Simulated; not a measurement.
# ThS: a line through an energy map, part 2 of 2

Aim: follow the energy of ThS (Fm-3m, No. 225; 2 atoms in the cell) along one coordinate, volume per atom, with the other held at length along [111] over the lengths across it = 0.886.

DFT PBEsol, scalar-relativistic, plane waves, PAW.

**10. The run at (24.86 Å³, 0.886)**

Contents of input.yaml:

```yaml
crystal:
  lattice:
    - [-0.2300846098, 2.8080044278, 2.8080044278]
    - [2.8080044278, -0.2300846098, 2.8080044278]
    - [2.8080044278, 2.8080044278, -0.2300846098]
  atoms:
    - { symbol: Th, position: [0.5, 0.5, 0.5] }
    - { symbol: S, position: [0.0, 0.0, 0.0] }
basis:
  ecutwfc: 420
kpoints:
  mp_grid: { grid: [16, 16, 16] }
hamiltonian:
  xc: pbesol
scf:
  occupations: { method: gaussian, width: 0.15 }
output:
  forces: true
  stress: true
  eigenvalues: true
```

The run is started by

```sh
> dft run input.yaml --threads 2 --pin off --max-ram 5120MiB --backend cpu --events-out ev --progress --plain --runs-dir out
```

Log, cut to the lines that bear on the results:

```text
Warning: RAYON_NUM_THREADS=2 ignored (pool sized by the plan → 2); use --threads N
[...]
Pseudopotentials: kind: paw
Pseudopotential: Th, paw, valence charge 12, recommended cutoff 420 eV (normal), Th.paw
Pseudopotential: S, paw, valence charge 6, recommended cutoff 420 eV (normal), S.paw
Functional definition: PBEsol
[...]
Crystal: 2 atoms, lattice volume = 49.712 Å³
Basis set: ecut = 420 eV, 965 PW (Γ), exchange–correlation on 54×54×54 points (8 copies of the dense FFT grid, shifted against one another)
Bands: 13, of which v1, the nominal top of the filled ones, is band 9 counted from 1 (8 counted from 0)
Symmetry: 12 space group operations
Space group: R-3m (ITA 166), of the structure as read, at distance tolerance 3.7e-5 Å
k-points: 417 of 4096
[...]
SCF iter   1: F=—  HF=-13944.737157 eV  |F-HF|=—  |Δ(HF+E_count)|=         —  Δρ=3.95e-3  dr2=8.72e-3  ethr=1.77e-3  ⟨swp⟩=4.2  Hψ=27526  notcnv=0
[...]
SCF iter   6: F=-13944.734863 eV  HF=-13944.734863 eV  |F-HF|=2.55e-10  |Δ(HF+E_count)|=   5.56e-9  Δρ=3.21e-6  dr2=5.03e-9  ethr=4.52e-10  ⟨swp⟩=3.2  Hψ=22300  notcnv=0
[...]
SCF converged after 6 iterations
Free energy (F): -13944.734863 eV
[...]
E sigma→0 (E₀):  -13944.727512 eV
Entropy (-TS):   -0.014702 eV (-7.351 meV/atom)
Fermi energy:    13.721873 eV
[...]
--- Forces (eV/Å), atoms counted from 1 ---
  atom   1  Th     0.00000000     0.00000000    -0.00000000
  atom   2  S     -0.00000000     0.00000000     0.00000000
[...]
--- Stress (GPa, compression-positive) ---
      -10.263721       1.728035       1.728035
        1.728035     -10.263721       1.728035
        1.728035       1.728035     -10.263721
  P = ⅓ Tr σ = -10.2637 GPa (-102.637 kbar)
--- Band table (eV; the first three rows and the last of 417) ---
  k-point 0: bands = ["-26.3816", "-4.1266", "-4.1266", "-3.9085", "-0.8584", "9.7272", "9.7272", "10.0067", "12.8104", "12.8104", "13.5476", "14.4508", "14.5552"]
[...]
```

Run time: 7.2 s. Hardware: 2 threads of Arm Neoverse V1, shared host; peak memory 0.52 GiB.

That is 103 meV/atom from the zero.

**11. Changing settings: ecutwfc 500 eV, occupations.method cold**

Edit input.yaml of step 10 so:

```diff
@@ -9,3 +9,3 @@
 basis:
-  ecutwfc: 420
+  ecutwfc: "500 eV"
 kpoints:
@@ -15,6 +15,6 @@
 scf:
-  occupations: { method: gaussian, width: 0.15 }
+  occupations: { method: cold, width: 0.15 }
 output:
   forces: true
+  eigenvalues: true
   stress: true
-  eigenvalues: true
```

The run is started by

```sh
> dft run input.yaml --threads 2 --pin off --max-ram 5120MiB --backend cpu --events-out ev --progress --plain --runs-dir out
```

Log, cut to the lines that bear on the results:

```text
Warning: RAYON_NUM_THREADS=2 ignored (pool sized by the plan → 2); use --threads N
[...]
[... 4 set-up lines as earlier in the session ...]
[...]
Crystal: 2 atoms, lattice volume = 49.712 Å³
Basis set: ecut = 500 eV, 1271 PW (Γ), exchange–correlation on 60×60×60 points (8 copies of the dense FFT grid, shifted against one another)
Bands: 13, of which v1, the nominal top of the filled ones, is band 9 counted from 1 (8 counted from 0)
[... 2 set-up lines as earlier in the session ...]
k-points: 417 of 4096
[...]
SCF iter   1: F=—  HF=-13944.731308 eV  |F-HF|=—  |Δ(HF+E_count)|=         —  Δρ=3.98e-3  dr2=8.75e-3  ethr=1.77e-3  ⟨swp⟩=4.3  Hψ=27608  notcnv=0
[...]
SCF converged after 5 iterations
Stability not checked: this state was not tested for a lower state beside it, because cold or Methfessel-Paxton smearing, or corrected tetrahedra, fill the levels in a way that the test cannot read (fill_not_monotonic; see scf.lower_state_search)
Free energy (F): -13944.729045 eV
[...]
E sigma→0 (E₀):  -13944.729237 eV
Entropy (-TS):   0.000577 eV (0.288 meV/atom)
Fermi energy:    13.720374 eV
[...]
--- Forces (eV/Å), atoms counted from 1 ---
  atom   1  Th     0.00000000     0.00000000     0.00000000
  atom   2  S     -0.00000000     0.00000000     0.00000000
[...]
--- Stress (GPa, compression-positive) ---
      -10.311753       1.730675       1.730675
        1.730675     -10.311753       1.730675
        1.730675       1.730675     -10.311753
  P = ⅓ Tr σ = -10.3118 GPa (-103.118 kbar)
--- Band table (eV; the first three rows and the last of 417) ---
  k-point 0: bands = ["-26.3853", "-4.1289", "-4.1289", "-3.9110", "-0.8585", "9.7266", "9.7266", "10.0063", "12.8100", "12.8100", "13.5471", "14.4479", "14.5544"]
[...]
```

It took 9.8 s on 2 threads of Arm Neoverse V1, shared host; peak memory 0.58 GiB.

```csv
run,ending,energy change,pressure (GPa),gap (eV),force (eV/Å),cycles,time
step 10,converged,0,-10.3,0.00,0.00,6,7.2 s
variant,converged,-0.9 meV/atom (σ→0),-10.3,0.00,0.00,5,9.8 s
```

Changing the cutoff and smearing moves the energy by -0.9 meV/atom (σ→0 values). More than one kind of setting changed, and this run alone doesn't tell their shares apart.

**12. Grid point (25.31 Å³, 0.886)**

Edit input.yaml of step 10 so:

```diff
@@ -2,5 +2,5 @@
   lattice:
-    - [-0.2300846098, 2.8080044278, 2.8080044278]
-    - [2.8080044278, -0.2300846098, 2.8080044278]
-    - [2.8080044278, 2.8080044278, -0.2300846098]
+    - [-0.2314709168, 2.8249232311, 2.8249232311]
+    - [2.8249232311, -0.2314709168, 2.8249232311]
+    - [2.8249232311, 2.8249232311, -0.2314709168]
   atoms:
```

The run is started by

```sh
> dft run input.yaml --threads 2 --pin off --max-ram 5120MiB --backend cpu --events-out ev --progress --plain --runs-dir out
```

Log, cut to the lines that bear on the results:

```text
[...]
SCF converged after 6 iterations
Free energy (F): -13944.673114 eV
[...]
E sigma→0 (E₀):  -13944.665545 eV
Entropy (-TS):   -0.015138 eV (-7.569 meV/atom)
Fermi energy:    13.455144 eV
[...]
--- Forces (eV/Å), atoms counted from 1 ---
  atom   1  Th     0.00000000     0.00000000    -0.00000000
  atom   2  S      0.00000000    -0.00000000    -0.00000000
[...]
--- Stress (GPa, compression-positive) ---
      -11.596857       1.727542       1.727542
        1.727542     -11.596857       1.727542
        1.727542       1.727542     -11.596857
  P = ⅓ Tr σ = -11.5969 GPa (-115.969 kbar)
--- Band table (eV; the first three rows and the last of 417) ---
  k-point 0: bands = ["-26.7091", "-4.4495", "-4.4495", "-4.2413", "-1.0732", "9.4800", "9.4800", "9.7596", "12.5693", "12.5693", "13.2129", "14.1687", "14.2789"]
[...]
```

It took 7.2 s on 2 threads of Arm Neoverse V1, shared host; peak memory 0.53 GiB.

Energy on the map's scale: 134 meV/atom.

**13. The line in numbers**

The summary covers parts 1 to 2.

```
volume per atom (Å³)  step  energy (meV/atom)  slope (meV/atom per Å³)  pressure (GPa)
               21.69     3                 31                      −31             4.9
               22.14     4                 21                      −12             2.0
               22.60     5                 20                        4            −0.7
               23.05     6                 25                       19            −3.1
               23.50     7                 37                       32            −5.2
               23.95     8                 54                       44            −7.1
               24.40     9                 76                       55            −8.8
               24.86    10                103                       64           −10.3
               25.31    12                134                       72           −11.6
```

Energies count from the relaxed crystal. Slopes come from the forces (and the stress, where the cell changes), not from differences of energies.

```csv
run,outcome
"step 11, run with ecutwfc 500 eV, occupations.method cold (against step 10)",-0.9 meV/atom
```

The lowest point of the line is at 22.60 Å³, 20 meV/atom from the zero. Energies and slopes round the minimum, fitted together, put the minimum at 22.476 Å³, with a curvature of about 36 meV/atom per (Å³)². V·d²E/dV² there is about 130 GPa, a bulk modulus under this line's constraint. The highest point computed, at 25.31 Å³, lies 114 meV/atom above the lowest. This is one cut through a surface in two coordinates; the map's lowest point lies off it. The runs treat Th without spin-orbit coupling.
